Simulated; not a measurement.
# Li2SbMo3: one candidate of a structure search, part 3 of 4

Where does this trial cell of Li2SbMo3 go when cell and atoms are let free?

DFT PBE, scalar-relativistic, plane waves, PAW. The steps go on from the part before.

## Step 5: A run with other settings

The input, input.yaml:

```yaml
crystal:
  lattice:
    - [5.98086596, 0.0, 0.0]
    - [-2.99043298, 5.17958186, 0.0]
    - [0.0, 0.0, 3.23703341]
  atoms:
    - { symbol: Li, position: [0.33333333, 0.66666667, 0.0] }
    - { symbol: Li, position: [0.66666667, 0.33333333, 0.0] }
    - { symbol: Sb, position: [0.0, 0.0, 0.0] }
    - { symbol: Mo, position: [0.5, 0.0, 0.5] }
    - { symbol: Mo, position: [0.5, 0.5, 0.5] }
    - { symbol: Mo, position: [0.0, 0.5, 0.5] }
basis:
  ecutwfc: 420
kpoints:
  mp_grid: { grid: [6, 6, 12] }
hamiltonian:
  xc: pbe
scf:
  occupations: { method: cold, width: 0.3 }
  convergence: { dr2_threshold: 0.0001 }
output:
  forces: true
  eigenvalues: true
  stress: true
relax:
  adjacent_minimum: "off"
  f_tol: 0.01
  max_steps: 80
  cell: { stress_tol: 0.05 }
```

On the command line:

```sh
$ dft run input.yaml --threads 1 --pin off --max-ram 2560MiB --backend cpu --events-out ev --progress --plain --runs-dir out
```

Standard output (excerpt; [...] marks lines left out):

```text
Warning: scf.convergence.dr2_threshold = 1e-4 eV is looser than this run's default, which is 1e-7 eV or tighter. The error in the forces grows as the threshold's square root, so leave the key out unless less accurate forces are enough
Warning: relax.cell: scf.convergence.dr2_threshold = 1e-4 eV is looser than the 6e-10 eV advised for a relaxation that steers and ends on the stress (1e-10 eV for each atom of the cell: 6). What an SCF threshold leaves in a stress goes as its square root, and in the free energy as the [...]
Warning: RAYON_NUM_THREADS=1 ignored (pool sized by the plan → 1); use --threads N
[...]
Pseudopotentials: kind: paw
[...]
  cell:  # Å, volume = 105.0492 Å³
    - [5.045159634219494, 2.1939487614418052e-32, -3.494281985401712e-17]
    - [-2.522579817109747, 4.369236409381888, 1.7471409927008555e-17]
    - [-1.891215687520831e-17, -2.9521722764970865e-33, 4.765540596229501]
  atoms:
    - { symbol: Li, position: [0.3333333333333333, 0.6666666666666666, 3.471453092271533e-34] }
    - { symbol: Li, position: [0.6666666666666666, 0.3333333333333333, 7.703719777548943e-34] }
    - { symbol: Sb, position: [1.5754880071671495e-35, -2.8161691785099316e-36, -4.8418585864901e-38] }
    - { symbol: Mo, position: [0.5, 2.4127065454854693e-36, 0.5] }
    - { symbol: Mo, position: [0.5, 0.5, 0.5] }
    - { symbol: Mo, position: [1.874287262085226e-18, 0.5, 0.5] }
```

It took 1.7 min on 1 thread of Intel Xeon Platinum 8488C (Sapphire Rapids), shared host; peak memory 0.53 GiB.

## Step 6: Checking the result

The program finished normally, with warnings (force scf threshold loose, stress scf threshold loose). Its log warns: «scf.convergence.dr2_threshold = 1e-4 eV is looser than this run's default, which is 1e-7 eV or tighter. The error in the forces grows as the threshold's square root ...»

In the input, scf.convergence.dr2_threshold is 0.0001. With so loose a criterion, "converged" says little: forces and stress carry the leftover error to first order.

The way back: delete scf.convergence.dr2_threshold (the default then holds).

| run | ending | energy change | pressure (GPa) | gap (eV) | force (eV/Å) | cycles | time |
| --- | --- | --- | --- | --- | --- | --- | --- |
| step 4 | converged | 0 | 0.0 | 0.00 | 0.00 | - | 1.8 min |
| altered | converged | +2.3 meV/atom (σ→0) | 0.0 | 0.00 | 0.00 | 68 | 1.7 min |

Changing the smearing and convergence setting moves the energy by +2.3 meV/atom (σ→0 values), and the final volume goes from 105.19 to 105.05 Å³.

[end of part 3 of 4]
